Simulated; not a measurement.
**Si5O2: what a guessed cell relaxes into**

Where does this trial cell of Si5O2 go when cell and atoms are let free?

Computed with an electronic-structure code (DFT PBE, scalar-relativistic, plane waves, PAW, unless a step's input says otherwise).

1 further run of the same task is left out (it didn't finish).

## (1) The system as given

It takes space group P4/mmm (No. 123, tetragonal). The conventional cell has a = 5.087 Å, b = 5.087 Å, c = 4.374 Å, α = 90.00°, β = 90.00°, γ = 90.00°. Si (site symmetry mmm) has 2 Si at 2.19 Å as nearest neighbours. Si (site symmetry 4/mmm) is surrounded by 2 O at 2.19 Å. O (site symmetry 4/mmm) has 2 Si at 2.19 Å as nearest neighbours. Around O (site symmetry 4/mmm) lie 4 Si at 2.54 Å.

Coordinates:

```
CELL_PARAMETERS angstrom
5.08741 0.00000 0.00000
0.00000 5.08741 0.00000
0.00000 0.00000 4.37394
ATOMIC_POSITIONS crystal
Si 0.00000 0.50000 0.50000
Si 0.50000 0.00000 0.50000
Si 0.00000 0.50000 0.00000
Si 0.50000 0.00000 0.00000
Si 0.00000 0.00000 0.00000
O 0.00000 0.00000 0.50000
O 0.50000 0.50000 0.00000
```

A structure generator made this guess: random cell by space group and Wyckoff sites (P4/mmm, No. 123). Its size is a rough estimate.

## (2) A first look at the guess

input.yaml

```yaml
crystal:
  lattice:
    - [5.08741368, 0.0, 0.0]
    - [0.0, 5.08741368, 0.0]
    - [0.0, 0.0, 4.37393666]
  atoms:
    - { symbol: Si, position: [0.0, 0.5, 0.5] }
    - { symbol: Si, position: [0.5, 0.0, 0.5] }
    - { symbol: Si, position: [0.0, 0.5, 0.0] }
    - { symbol: Si, position: [0.5, 0.0, 0.0] }
    - { symbol: Si, position: [0.0, 0.0, 0.0] }
    - { symbol: O, position: [0.0, 0.0, 0.5] }
    - { symbol: O, position: [0.5, 0.5, 0.0] }
basis:
  ecutwfc: 420
kpoints:
  mp_grid: { grid: [4, 4, 4] }
hamiltonian:
  xc: pbe
scf:
  occupations: { method: gaussian, width: 0.1 }
  lower_state_search: "off"
output:
  forces: true
  stress: true
  eigenvalues: true
```

Launch:

```
$ dft run input.yaml --threads 1 --pin off --max-ram 2048MiB --backend cpu --events-out ev --progress --plain --runs-dir out
```

Output (excerpt; [...] marks lines left out):

```text
[...]
SCF converged after 9 iterations
Free energy (F): -4306.089664 eV
[...]
E sigma→0 (E₀):  -4306.072245 eV
Entropy (-TS):   -0.034839 eV (-4.977 meV/atom)
Fermi energy:    6.526954 eV
[...]
--- Forces (eV/Å), atoms counted from 1 ---
  atom   1  Si     0.00000000     0.00000000     0.00000000
  atom   2  Si    -0.00000000     0.00000000     0.00000000
  atom   3  Si     0.00000000     0.00000000     0.00000000
  atom   4  Si    -0.00000000     0.00000000     0.00000000
  atom   5  Si     0.00000000    -0.00000000     0.00000000
  atom   6  O     -0.00000000     0.00000000     0.00000000
  atom   7  O      0.00000000     0.00000000     0.00000000
[...]
--- Stress (GPa, compression-positive) ---
      -17.624890       0.000000       0.000000
        0.000000     -17.624890       0.000000
        0.000000       0.000000      21.453745
  P = ⅓ Tr σ = -4.5987 GPa (-45.987 kbar)
--- Band table (eV; the first three rows and the last of 18) ---
  k-point 0: bands = ["-11.9827", "-10.2686", "-4.4035", "-3.0737", "0.0487", "0.2236", "0.2236", "0.8688", "2.7583", "2.7885", "2.7978", "2.7978", "5.0172", "5.0172", "5.3679", "5.6538", "6.1594", "7.3078", "7.3078", "9.7090", "10.2109", "10.2109", "10.5100"]
[...]
```

It took 3.6 s on 1 thread of Arm Neoverse V1, shared host; peak memory 0.33 GiB.

From the probe: pressure -4.6 GPa, largest force 0.00 eV/Å, gap on this mesh none (metal). A cheap, loose relaxation comes first.

## (3) Spin check on a coarse mesh

input.yaml, as its differences from that of step 2:

```diff
@@ -11,4 +11,4 @@
     - { symbol: Si, position: [0.0, 0.0, 0.0] }
-    - { symbol: O, position: [0.0, 0.0, 0.5] }
-    - { symbol: O, position: [0.5, 0.5, 0.0] }
+    - { symbol: O, position: [0.0, 0.0, 0.5], spin: 1.0 }
+    - { symbol: O, position: [0.5, 0.5, 0.0], spin: 1.0 }
 basis:
@@ -26 +26,4 @@
   eigenvalues: true
+  populations: true
+magnetization:
+  spin_polarized: true
```

Launch:

```
$ dft run input.yaml --threads 1 --pin off --max-ram 2048MiB --backend cpu --events-out ev --progress --plain --runs-dir out
```

Output (excerpt; [...] marks lines left out):

```text
[...]
SCF converged after 22 iterations
Magnetization: 0.1716 μB (16.0858 up, 15.9142 down)
Absolute magnetization: 0.1764 μB (∫|ρ↑−ρ↓|, with the PAW one-centre terms)
Spin contamination: 0.0029 ħ² per cell (⟨S²⟩ above its minimum at these occupations)
[...]
Free energy (F): -4306.089728 eV
[...]
E sigma→0 (E₀):  -4306.073136 eV
Entropy (-TS):   -0.033184 eV (-4.741 meV/atom)
Fermi energy:    6.525052 eV
[...]
  P = ⅓ Tr σ = -4.6090 GPa (-46.090 kbar)
--- Band table (eV; the first three rows and the last of 36) ---
[... band rows left out ...]
[...]
--- Löwdin populations: 7 sites ---
  site symbol       q [e]    m [muB]
     0     Si      3.6031     0.0555
     1     Si      3.6031     0.0555
     2     Si      3.6965     0.0020
     3     Si      3.6965     0.0020
     4     Si      3.6148     0.0144
     5      O      6.6767     0.0017
     6      O      6.6778     0.0370
  spilling = 0.013484 (of n_electrons = 32.000000)
```

Run time: 19 s. Hardware: 1 thread of Arm Neoverse V1, shared host; peak memory 0.37 GiB.

Per atom:

| atom | moment in the atom's sphere (μB) | Löwdin electrons |
| --- | --- | --- |
| Si1 | 0.02 | 3.60 |
| Si2 | 0.02 | 3.60 |
| Si3 | 0.00 | 3.70 |
| Si4 | 0.00 | 3.70 |
| Si5 | 0.01 | 3.61 |
| O6 | 0.00 | 6.68 |
| O7 | 0.04 | 6.68 |

The Löwdin counts miss 0.43 of the 32 electrons, which the atomic orbitals do not span, so they are no charges.

The same cell is solved with trial moments on O. The largest site moment that stays is 0.04 μB and the cell's total 0.17 μB. The workflow keeps spin only above 0.25 μB on a site, so the next run goes without spin.

(Continued in part 2 of 3.)
